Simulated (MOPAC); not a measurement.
# PM6-DH+ run of C3H4BFO2 (SMILES COB1OC=C1F)

Aim: the vertical ionisation energy of C3H4BFO2 at PM6-DH+, from 2 runs. 

The results are computed with MOPAC 23.2.5.

8 further runs of the same task are left out: 1 that didn't finish, 7 set aside as unsound or not needed.

## (1) Starting point

The species is C3H4BFO2 (11 atoms), meant as a singlet with charge 0. SMILES: `COB1OC=C1F`. The shape was relaxed beforehand at PM6-DH+. This is one conformer, not always the lowest.

Bond lengths: C1–O2 1.441 Å, O2–B3 1.343 Å, B3–O4 1.477 Å, O4–C5 1.440 Å, B3–C6 1.587 Å, C5–C6 1.347 Å, C6–F7 1.304 Å, C1–H8 1.098 Å, C1–H9 1.098 Å, C1–H10 1.097 Å, C5–H11 1.065 Å. Some angles: C1–O2–B3 117.8°, O2–B3–O4 130.5°, O2–B3–C6 140.5°, O4–B3–C6 89.0°, B3–O4–C5 85.6°, O4–C5–C6 100.9°, B3–C6–C5 84.5°, B3–C6–F7 141.8°, C5–C6–F7 133.7°, O2–C1–H8 105.6°.

## (2) The harmonic vibrations at PM6-DH+

c3h4bfo2.mop

```
FORCE THERMO PM6-DH+ AUX(PRECISION=6) THREADS=1
C3H4BFO2, PM6-DH+

C -0.075793 1 -1.755730 1 -1.124139 1
O -0.243571 1 -0.327583 1 -1.209650 1
B -0.061625 1 0.392448 1 -0.090380 1
O 0.297365 1 -0.035040 1 1.277320 1
C 0.229499 1 1.363372 1 1.612205 1
C -0.100471 1 1.894762 1 0.418939 1
F -0.321989 1 3.111166 1 0.005197 1
H -1.041662 1 -2.184122 1 -1.421670 1
H 0.709143 1 -2.002110 1 -1.850958 1
H 0.205291 1 -2.078554 1 -0.113697 1
H 0.435325 1 1.627243 1 2.623497 1
```

Started as:

```sh
mopac c3h4bfo2.mop
```

c3h4bfo2.out:

```text
MOPAC v23.2.5
PM6-DH+ CALCULATION RESULTS
[...]
           Empirical Formula: C3 H4 O2 B F  =    11 atoms
      MOLECULAR POINT GROUP   :   Cs
[...]
 DIPOLE           X         Y         Z       TOTAL
 POINT-CHG.    -2.102    -0.109     0.002     2.105
 HYBRID         0.083    -0.003    -0.000     0.083
 SUM           -2.019    -0.112     0.002     2.023
          GRADIENT NORM =   0.08477
[...]
          ZERO POINT ENERGY      43.124 KCAL/MOL
[...]
 FREQUENCY           112.61         C  1 -- O  2         +21.9% (452.4%)      0.0%
[...]
 FREQUENCY           148.77         C  1 -- B  3         +18.2% (390.3%)      3.4%
[...]
 FREQUENCY          2662.30         C  1 -- H 10         +71.9% ( 87.9%)     99.8%
[...]
 FREQUENCY          2672.58         C  1 -- H  9         +48.6% ( 72.2%)     97.5%
[...]
 FREQUENCY          2744.71         C  1 -- H  8         +37.5% ( 59.0%)     96.6%
[...]
 FREQUENCY          2768.43         C  5 -- H 11         +94.3% ( 99.9%)    100.0%
[...]
   TEMP. (K)   PARTITION FUNCTION   H.O.F.    ENTHALPY  HEAT CAPACITY ENTROPY
                                   KCAL/MOL   CAL/MOLE    CAL/K/MOL  CAL/K/MOL
 298.00  VIB.     0.2881D+02                  2708.3117    18.4026    15.7670
         ROT.     0.2339D+06                   888.2803     2.9808    27.5478
         INT.     0.6739D+07                  3596.5920    21.3834    43.3148
         TRA.     0.9940D+27                  1480.4672     4.9680    39.7710
         TOT.                     -131.277    5077.0591    26.3514    83.0859
 200.00  VIB.     0.6495D+01                  1186.6323    12.6387     9.6514
         ROT.     0.1286D+06                   596.1613     2.9808    26.3591
[...]
           FORCE CONSTANT IN CARTESIAN COORDINATES (Millidynes/A)
    ATOM   CHEMICAL       X               Y               Z
   NUMBER   SYMBOL  FORCE CONSTANT  FORCE CONSTANT  FORCE CONSTANT
      1       C        6.270810        6.433792        6.152298
      2       O        6.986429        5.509149        0.723916
      3       B        6.475162        9.413106        1.272092
      4       O        6.719840        3.723200        0.530434
      5       C        6.317870       13.165304        1.506377
      6       C       13.882984        9.336195        1.076178
      7       F        7.802424        1.124276        0.227840
      8       H        1.060794        1.393918        2.909896
      9       H        1.060093        1.397160        2.907355
     10       H        1.317317        3.479943        0.530460
[...]
 * JOB ENDED NORMALLY *
[...]
```

Run time: 0.26 s. Hardware: 1 thread of Arm Neoverse N1, shared host.

## (3) The doublet cation: a single-point energy at PM6-DH+

input.mop

```
UHF DISP DOUBLET CHARGE=1 1SCF PM6-DH+ AUX(PRECISION=6) T=10M THREADS=1
C3H4BFO2

C     -0.075793 +1    -1.755730 +1    -1.124139 +1
O     -0.243571 +1    -0.327583 +1    -1.209650 +1
B     -0.061625 +1     0.392448 +1    -0.090380 +1
O      0.297365 +1    -0.035040 +1     1.277320 +1
C      0.229499 +1     1.363372 +1     1.612205 +1
C     -0.100471 +1     1.894762 +1     0.418939 +1
F     -0.321989 +1     3.111166 +1     0.005197 +1
H     -1.041662 +1    -2.184122 +1    -1.421670 +1
H      0.709143 +1    -2.002110 +1    -1.850958 +1
H      0.205291 +1    -2.078554 +1    -0.113697 +1
H      0.435325 +1     1.627243 +1     2.623497 +1
```

Started as:

```sh
mopac input.mop
```

input.out (excerpt; [...] marks lines left out):

```text
MOPAC v23.2.5
PM6-DH+ CALCULATION RESULTS
[...]
           Empirical Formula: C3 H4 O2 B F  =    11 atoms
      MOLECULAR POINT GROUP   :   Cs
[...]
     SCF FIELD WAS ACHIEVED
[...]
                              SUM =         77.48678 KCAL/MOL = FINAL HEAT OF FORMATION
          TOTAL ENERGY            =      -1522.29089 EV
          ELECTRONIC ENERGY       =      -4870.13100 EV
          CORE-CORE REPULSION     =       3347.84011 EV
          COSMO AREA              =        129.34 SQUARE ANGSTROMS
          COSMO VOLUME            =        114.20 CUBIC ANGSTROMS
          IONIZATION POTENTIAL    =         16.573268 EV
          ALPHA SOMO LUMO (EV)    =        -16.626 -6.836
          BETA  SOMO LUMO (EV)    =        -16.573 -8.566
          NO. OF ALPHA ELECTRONS  =         19
          NO. OF BETA  ELECTRONS  =         18
          MOLECULAR WEIGHT        =        101.8718         POINT GROUP:  Cs
[...]
                             CARTESIAN COORDINATES
   1    C       -0.075793000    -1.755730000    -1.124139000
[...]
              NET ATOMIC CHARGES AND DIPOLE CONTRIBUTIONS
  ATOM NO.   TYPE          CHARGE      No. of ELECS.   s-Pop       p-Pop
    1          C          -0.181176        4.1812     1.11401     3.06717
    2          O          -0.295173        6.2952     1.76398     4.53119
    3          B           0.517921        2.4821     0.91641     1.56567
    4          O          -0.139895        6.1399     1.87354     4.26636
    5          C           0.139286        3.8607     1.17686     2.68386
    6          C           0.138619        3.8614     1.22638     2.63500
    7          F           0.038142        6.9619     1.96941     4.99244
    8          H           0.190697        0.8093     0.80930
    9          H           0.191395        0.8086     0.80860
   10          H           0.154510        0.8455     0.84549
   11          H           0.245675        0.7543     0.75432
 DIPOLE           X         Y         Z       TOTAL
 POINT-CHG.     0.684    -1.072     2.489     2.795
 HYBRID        -0.005     0.387     0.154     0.417
 SUM            0.679    -0.684     2.643     2.814
[...]
                    (S**2)  =    0.767990
[...]
 * JOB ENDED NORMALLY *
[...]
```

It took 0.04 s on 1 thread of Arm Neoverse N1, shared host.

## (4) What came out

Level: PM6-DH+.

| quantity | value |
| --- | --- |
| run 2, PM6-DH+: heat of formation | -131.3 kcal/mol |
| run 2, PM6-DH+: lowest harmonic wavenumber | 113 cm⁻¹ |
| run 2, PM6-DH+: highest harmonic wavenumber | 2768 cm⁻¹ |
| run 2, PM6-DH+: zero-point energy | 180.4 kJ/mol |
| doublet cation: total energy | -55.94316 Eh |
| doublet cation: HOMO energy (over α and β) | -16.57 eV |
| doublet cation: LUMO energy (over α and β) | -8.57 eV |
| doublet cation: dispersion energy | -2.73 kJ/mol |
| doublet cation: heat of formation | 77.5 kcal/mol |
| doublet cation: ⟨S²⟩ | 0.768 |
| vertical ionisation energy (to the doublet cation) | 9.053 eV |

In words: Removing an electron at fixed nuclei costs 9.05 eV (209 kcal/mol). All 27 modes (run 2, PM6-DH+) are real, so the shape is a minimum at this level.
